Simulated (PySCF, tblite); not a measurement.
# C5H10FGaS: geometry, infrared bands and NMR shifts

Wanted: the infrared bands and NMR shifts of C5H10FGaS (`F[C@@H]1[GaH2-][S@@+]2CC[C@@H]1C2`), by calculation.

The runs use tblite 0.8.0 and PySCF 2.14.0, with density-fitted response routines of our own; the level of theory stands in each step. All values are computed, except where a source is named. Atoms count from 0, in the outputs and in this text.

**1. The starting structure**

18 atoms, charge 0, multiplicity 1; geometry from: force field or distance geometry start.

Bonds of the start (Å): F0–C1 1.39, C1–Ga2 1.99, Ga2–S3 2.21, S3–C4 1.78, C4–C5 1.53, C5–C6 1.55, C6–C7 1.53, C6–C1 1.55, C7–S3 1.77, C1–H8 1.12, Ga2–H9 1.60, Ga2–H10 1.61, C4–H11 1.11, C4–H12 1.11, C5–H13 1.10, C5–H14 1.10, C6–H15 1.13, C7–H16 1.12, C7–H17 1.10.

**2. Optimising the geometry with GFN2-xTB**

What the job is given:

```
{"job": {"kind": "relax", "xc": "GFN2-xTB", "basis": "xTB"}, "charge": 0, "multiplicity": 1}
F      1.804000    -0.087500     2.032000
C      1.135000    -0.534500     0.892900
Ga     1.836700     0.444300    -0.691700
S     -0.160300     1.316600    -1.071500
C     -1.073800    -0.170300    -1.420700
C     -1.182500    -0.946100    -0.102700
C     -0.368100    -0.187500     0.981000
C     -0.539000     1.295100     0.659400
H      1.307000    -1.636200     0.804000
H      2.893700     1.578500    -0.285000
H      2.264500    -0.556400    -1.876800
H     -0.548000    -0.770500    -2.198600
H     -2.087500     0.104600    -1.792700
H     -2.239900    -0.991100     0.209100
H     -0.821800    -1.981600    -0.220900
H     -0.764200    -0.424900     2.010000
H     -1.597000     1.613200     0.816700
H      0.132300     1.940300     1.243900
```

Run with:

```
> OMP_NUM_THREADS=1 python probes_run.py task.json out
```

One launch serves the whole session: the jobs run in the order shown.

The program printed:

```text
step      E/eV     max force
  0    -679.24462    2.874
  1    -679.52601    1.792
  2    -679.68174    0.680
  3    -679.71676    0.488
  4    -679.74362    0.393
  5    -679.76382    0.315
  6    -679.78058    0.343
  7    -679.79685    0.308
  8    -679.81001    0.231
  9    -679.81716    0.208
 10    -679.82204    0.189
 11    -679.82790    0.202
 12    -679.83433    0.194
 13    -679.84000    0.248
 14    -679.84478    0.219
 15    -679.84932    0.154
 16    -679.85394    0.162
 17    -679.85807    0.150
 18    -679.86139    0.195
 19    -679.86462    0.170
 20    -679.86814    0.173
 21    -679.87158    0.147
 22    -679.87447    0.142
 23    -679.87687    0.113
 24    -679.87919    0.109
 25    -679.88147    0.121
 26    -679.88323    0.105
 27    -679.88450    0.081
 28    -679.88563    0.082
 29    -679.88677    0.094
 30    -679.88787    0.076
 31    -679.88895    0.072
 32    -679.89011    0.087
 33    -679.89147    0.091
 34    -679.89301    0.102
 35    -679.89459    0.099
 36    -679.89617    0.097
 37    -679.89783    0.114
 38    -679.89953    0.100
 39    -679.90128    0.114
 40    -679.90322    0.121
 41    -679.90536    0.136
 42    -679.90741    0.122
 43    -679.90896    0.091
 44    -679.90994    0.069
 45    -679.91069    0.067
 46    -679.91144    0.084
 47    -679.91222    0.064
 48    -679.91295    0.067
 49    -679.91354    0.056
 50    -679.91393    0.046
 51    -679.91419    0.040
 52    -679.91443    0.049
 53    -679.91473    0.051
 54    -679.91521    0.054
 55    -679.91553    0.055
 56    -679.91584    0.039
 57    -679.91611    0.051
 58    -679.91651    0.058
 59    -679.91701    0.050
 60    -679.91749    0.056
 61    -679.91784    0.052
 62    -679.91812    0.046
 63    -679.91845    0.047
 64    -679.91882    0.041
 65    -679.91917    0.039
 66    -679.91946    0.040
 67    -679.91981    0.054
 68    -679.92025    0.069
 69    -679.92067    0.057
 70    -679.92093    0.032
 71    -679.92107    0.026
 72    -679.92119    0.031
 73    -679.92137    0.044
 74    -679.92155    0.040
 75    -679.92169    0.026
 76    -679.92178    0.024
 77    -679.92184    0.023
 78    -679.92191    0.023
 79    -679.92196    0.016
 80    -679.92198    0.010
```

Relaxation path: (not every step is listed)

```
step  energy from step 0 (eV)  largest force (eV/Å)
   0                   0.0000                2.8742
   1                  -0.2814                1.7919
   2                  -0.4371                0.6800
   3                  -0.4721                0.4878
   4                  -0.4990                0.3927
   5                  -0.5192                0.3148
   6                  -0.5360                0.3433
   7                  -0.5522                0.3077
   8                  -0.5654                0.2312
  14                  -0.6002                0.2187
  20                  -0.6235                0.1733
  26                  -0.6386                0.1053
  32                  -0.6455                0.0875
  38                  -0.6549                0.0996
  44                  -0.6653                0.0686
  50                  -0.6693                0.0456
  56                  -0.6712                0.0390
  62                  -0.6735                0.0458
  68                  -0.6756                0.0690
  74                  -0.6769                0.0404
  75                  -0.6771                0.0262
  76                  -0.6772                0.0236
  77                  -0.6772                0.0233
  78                  -0.6773                0.0232
  79                  -0.6773                0.0164
  80                  -0.6774                0.0095
```

Close pairs (by a distance rule), those that changed most:

```
   bond  before (Å)  after (Å)  change (Å)
 Ga2–S3       2.212      2.508      +0.295
 C1–Ga2       1.990      2.052      +0.062
 Ga2–H9       1.603      1.545      -0.057
  S3–C4       1.780      1.837      +0.057
  S3–C7       1.772      1.825      +0.053
Ga2–H10       1.609      1.567      -0.042
  F0–C1       1.395      1.436      +0.041
 C6–H15       1.128      1.096      -0.032
```

The next job starts from the end point, and lists it.

**3. Harmonic vibrations with GFN2-xTB**

What the job is given:

```
{"job": {"kind": "ir", "xc": "GFN2-xTB", "basis": "xTB"}, "charge": 0, "multiplicity": 1}
F      1.832400    -0.042713     1.810038
C      1.057908    -0.651761     0.766052
Ga     1.939560     0.446361    -0.727081
S     -0.348076     1.408049    -1.087167
C     -0.964270    -0.293279    -1.401100
C     -1.306770    -0.899580    -0.044278
C     -0.396688    -0.237083     0.987986
C     -0.530799     1.254920     0.722056
H      1.170791    -1.728873     0.938685
H      2.790386     1.633462    -0.221663
H      2.219059    -0.163283    -2.143436
H     -0.166130    -0.849618    -1.906813
H     -1.824794    -0.221154    -2.063653
H     -2.348433    -0.687471     0.205295
H     -1.166201    -1.981137    -0.065414
H     -0.717870    -0.465381     2.010816
H     -1.507375     1.648819     1.003292
H      0.258543     1.836038     1.204728
```

The program printed:

```text
mode    cm-1     km/mol
  1      84.6      0.70
  2     161.9     11.40
  3     181.4      5.01
  4     193.2      8.03
  5     219.8      7.08
  6     243.3     20.57
  7     358.0      5.32
  8     379.9     22.55
  9     409.4     40.55
 10     429.7     43.30
 11     477.5     32.54
 12     527.0    313.93
 13     556.6     37.76
 14     636.8     13.80
 15     693.1    105.54
 16     706.5    192.18
 17     737.9      1.96
 18     839.2      5.39
 19     888.1     36.19
 20     899.9      8.98
 21     909.7      1.78
 22     961.4      3.96
 23     983.4      3.29
 24    1036.6      5.22
 25    1072.8      0.40
 26    1079.3      3.04
 27    1103.9      4.39
 28    1139.4      1.85
 29    1185.8      5.23
 30    1204.2      5.69
 31    1226.2      2.86
 32    1238.6      0.35
 33    1270.1      5.61
 34    1290.0      2.99
 35    1311.6      1.17
 36    1436.7      2.79
 37    1439.9      5.61
 38    1475.4      3.79
 39    1630.6    311.24
 40    1741.9    406.16
 41    2891.0     35.59
 42    2894.2      7.76
 43    2920.8     34.25
 44    2958.9      2.62
 45    2980.8     15.87
 46    2989.4     22.77
 47    2994.3     14.68
 48    3010.7      7.56
```

Which atoms move in the most intense modes:

```
cm⁻¹  km/mol                                atoms
 409    40.5                    H10 20 %, H9 17 %
 430    43.3           H10 28 %, H9 18 %, C1 13 %
 527   313.9                    H9 47 %, H10 45 %
 557    37.8            C1 36 %, C5 14 %, H8 10 %
 693   105.5  C4 31 %, H9 19 %, H10 16 %, S3 11 %
 706   192.2           H10 32 %, H9 31 %, C4 17 %
1631   311.2                             H10 95 %
1742   406.2                              H9 95 %
```

**4. Shielding tensors: PBE0/pcSseg-1**

Same as in step 3 but for these lines:

```diff
@@ -1,2 +1,2 @@
-{"job": {"kind": "ir", "xc": "GFN2-xTB", "basis": "xTB"}, "charge": 0, "multiplicity": 1}
+{"job": {"kind": "nmr", "xc": "PBE0", "basis": "pcSseg-1"}, "charge": 0, "multiplicity": 1}
 F      1.832400    -0.042713     1.810038
```

Level: GIAO PBE0/pcSseg-1 NMR shielding, non-relativistic, gas phase.

The program printed:

```text
coarse grid: 69656 points
cycle   1  E = -2618.3539830139  dE =  4.082e-01  |g| = 1.024e+00  |ddm| = 4.008e+00
cycle   2  E = -2618.2914239951  dE =  6.256e-02  |g| = 1.237e+00  |ddm| = 1.337e+00
cycle   3  E = -2618.4466154305  dE = -1.552e-01  |g| = 1.351e-01  |ddm| = 8.741e-01
cycle   4  E = -2618.4489287151  dE = -2.313e-03  |g| = 6.512e-02  |ddm| = 1.375e-01
cycle   5  E = -2618.4495181208  dE = -5.894e-04  |g| = 8.911e-03  |ddm| = 5.332e-02
cycle   6  E = -2618.4495358856  dE = -1.776e-05  |g| = 2.597e-03  |ddm| = 1.475e-02
cycle   7  E = -2618.4495376276  dE = -1.742e-06  |g| = 6.963e-04  |ddm| = 3.760e-03
final grid: 146400 points
cycle   8  E = -2618.4496454081  dE = -9.662e-08  |g| = 9.405e-04  |ddm| = 4.038e-03
cycle   9  E = -2618.4496451862  dE =  2.219e-07  |g| = 1.342e-03  |ddm| = 2.345e-03
cycle  10  E = -2618.4496456211  dE = -4.349e-07  |g| = 6.731e-05  |ddm| = 1.400e-03
cycle  11  E = -2618.4496456219  dE = -8.326e-10  |g| = 1.955e-05  |ddm| = 7.855e-05
converged SCF energy = -2618.4496456219

GIAO shielding tensors (ppm)
atom      isotropic    diamagn.    paramagn.     s11        s22        s33       span
  0 F      394.624     476.422     -81.798    322.371    419.237    442.264    119.893
  1 C       83.707     246.667    -162.960     35.891     63.408    151.823    115.932
  2 Ga    1435.732    2636.296   -1200.565   1332.396   1441.027   1533.773    201.377
  3 S      571.628    1055.477    -483.849    318.324    585.623    810.937    492.613
  4 C      146.561     251.516    -104.955    110.147    150.804    178.730     68.583
  5 C      154.330     247.205     -92.875    128.302    158.140    176.549     48.246
  6 C      134.083     246.686    -112.603    120.333    135.466    146.450     26.117
  7 C      140.320     252.291    -111.971     98.597    156.724    165.639     67.042
  8 H       26.489      30.408      -3.919     22.636     28.287     28.546      5.910
  9 H       27.171      28.499      -1.328     20.759     21.980     38.773     18.014
 10 H       27.102      27.931      -0.829     20.298     22.721     38.286     17.988
 11 H       28.972      29.441      -0.469     23.195     28.077     35.644     12.449
 12 H       28.787      29.186      -0.400     22.538     25.914     37.908     15.370
 13 H       30.114      30.249      -0.134     24.242     27.043     39.057     14.815
 14 H       29.900      29.696       0.204     25.196     26.524     37.979     12.782
 15 H       28.526      30.597      -2.071     24.695     25.054     35.830     11.135
 16 H       28.832      30.685      -1.853     22.190     25.904     38.401     16.211
 17 H       28.285      30.176      -1.891     24.159     25.494     35.203     11.044
```

Run time: 1.7 min. Hardware: 1 thread of Arm Neoverse N1, shared host; peak memory 0.97 GiB.

The references, computed at this level on geometries of the same kind, shield at (ppm): 1H TMS 31.72, 13C TMS 186.9, 19F CFCl3 170.9, 33S CS2 504. Their shielding less the atom's gives the shift. The references are single molecules in the gas phase, so shifts against H2O, NH3, PH3, H3PO4 or CFCl3 are not on the usual liquid scales and can be off by tens of ppm.

```
atoms                                            environment  σ (ppm)  δ (ppm)
   C1                              sp3 CH bonded to F and Ga     83.7    103.2
   C6                                       sp3 CH in a ring    134.1     52.8
   C7                                    sp3 CH2 bonded to S    140.3     46.6
   C4                                    sp3 CH2 bonded to S    146.6     40.4
   C5                                      sp3 CH2 in a ring    154.3     32.6
   H8               hydrogen on an sp3 CH bonded to F and Ga    26.49     5.23
  H10  hydrogen on a Ga bonded to C, S, in a 5-membered ring    27.10     4.62
   H9  hydrogen on a Ga bonded to C, S, in a 5-membered ring    27.17     4.55
  H17                     hydrogen on an sp3 CH2 bonded to S    28.29     3.43
  H15                        hydrogen on an sp3 CH in a ring    28.53     3.19
  H12                     hydrogen on an sp3 CH2 bonded to S    28.79     2.93
  H16                     hydrogen on an sp3 CH2 bonded to S    28.83     2.89
  H11                     hydrogen on an sp3 CH2 bonded to S    28.97     2.74
  H14                       hydrogen on an sp3 CH2 in a ring    29.90     1.82
  H13                       hydrogen on an sp3 CH2 in a ring    30.11     1.60
   F0                              fluorine on an sp3 carbon    394.6   -223.7
  Ga2           Ga bonded to C, S, 2 H, in a 5-membered ring     1436        –
   S3         sulfur bonded to 2 C, Ga, in a 5-membered ring      572      -68
```

Charges from the same density, by scheme (e):

```
atoms  Mulliken    IAO  Hirshfeld  ESP fit
   F0     -0.36  -0.35      -0.14    -0.26
   C1     -0.05  -0.12      -0.06    -0.12
  Ga2      0.39   0.32       0.25     0.49
   S3     -0.01   0.24       0.12    -0.16
   C4     -0.32  -0.33      -0.06     0.22
   C5     -0.13  -0.26      -0.06    -0.46
   C6     -0.34  -0.11      -0.04     0.10
   C7     -0.23  -0.34      -0.07    -0.13
```

Mayer bond orders: F0–C1 0.76, C1–Ga2 0.70, Ga2–S3 0.37, S3–C4 0.95, C4–C5 0.99, C5–C6 0.99, C6–C7 0.98, C6–C1 0.97, C7–S3 0.94.

Ring of atoms C1, Ga2, S3, C6, C7: NICS(0) -7.3, NICS(1) -6.7, NICS(1)zz -5.2 ppm (means of both faces; NICS(1) differs between them: -9.0 and -4.4).

The two faces differ (NICS(1)zz -8.5 and -1.9 ppm).

Ring of atoms S3, C4, C5, C6, C7: NICS(0) -10.8, NICS(1) -6.4, NICS(1)zz -11.4 ppm (means of both faces; NICS(1) differs between them: -8.1 and -4.7).

The two faces differ (NICS(1)zz -7.8 and -14.9 ppm).

Orbitals, density, ELF and potential are computed afterwards from the orbital file.

Frontier orbitals at PBE0/pcSseg-1, with the share of their density that lies nearest to each atom:

```
orbital  energy (eV)                     lies on
   HOMO        -7.09  C1 34 %; F0 19 %; H10 14 %
   LUMO         0.05   S3 36 %; C7 11 %; Ga2 9 %
```

ELF in a plane through or near 5 of the atoms.

Ten even steps from ' ' (0.00) to '@' (1.00):
```
                                                        
                                                        
                                                        
                                                        
                  ....    ::%%@@%%--                    
              ..--++++..  ==@@@@@@##                    
            ..--##%%%%--  ++@@@@@@==                    
            ::++%%%%##::::++++##**..  --++==            
              ..====--==##%%::--%%++##@@@@@@==          
        --::      ::##%%##**++%%**==**@@@@@@==          
      ..==++--::....--%%##::..==----==##**==..          
        ::----..::++::::--    ==####==..                
          ..::::..::..::..  ##%%##==::                  
            ::++****##++  ::@@@@@@==::..                
          ..**@@@@@@@@@@..::@@@@@@--                    
          ..%%@@@@@@@@@@::  ++@@**..                    
            ==%%@@@@@@@@..                              
                --++==..                                
                                                        
                                                        
```
The map spans 11.4 Å across and 10.1 Å up, centred on the molecule. Atoms in the plane (x, y in Å): C5 (1.5, 0.0), C6 (0.4, 1.0), H10 (-1.9, -2.4), H11 (0.6, -2.0), H15 (0.6, 2.0).

On the surface of density 0.002 e/bohr³ the electrostatic potential runs from -1.38 V near F0 to 1.24 V near H12.

**5. Summary of results**

| quantity | value |
| --- | --- |
| strongest single infrared mode (GFN2-xTB) | 1742 cm⁻¹, 406 km/mol |
| zero-point energy (GFN2-xTB) | 82.9 kcal/mol |
| 13C shifts against TMS (PBE0/pcSseg-1) | 103.2, 52.8, 46.6, 40.4, 32.6 ppm |
| 1H shifts against TMS (PBE0/pcSseg-1) | 5.23, 4.62, 4.55, 3.43, 3.19, 2.93, 2.89, 2.74, 1.82, 1.60 ppm |
| 19F shifts against CFCl3 (PBE0/pcSseg-1) | -223.7 ppm |
| 33S shifts against CS2 (PBE0/pcSseg-1) | -68 ppm |
| shieldings of Ga (PBE0/pcSseg-1) | Ga2 1435.7 ppm |
| surface potential, least and greatest | -1.38 V and 1.24 V |

**Reading.** Over 80 steps the energy fell by 0.677 eV; of the close pairs, Ga2–S3 changed most, 2.212 to 2.508 Å. All 48 modes are real, so the xTB geometry is a minimum. The strongest single mode, at 1742 cm⁻¹, moves mainly H9. GFN2-xTB is a fitted tight-binding method: band positions and strengths are rough. Its intensities can rank the bands wrongly. H8 (hydrogen on an sp3 CH bonded to F and Ga) lies farthest downfield among hydrogen, at 5.23 ppm; its carbon carries F, an electronegative neighbour. At PBE0/pcSseg-1: The largest span, 493 ppm, is at S3, where the paramagnetic term is -484 ppm. Spin-orbit coupling is left out, which matters for shieldings and couplings at and beside the heavy atoms.
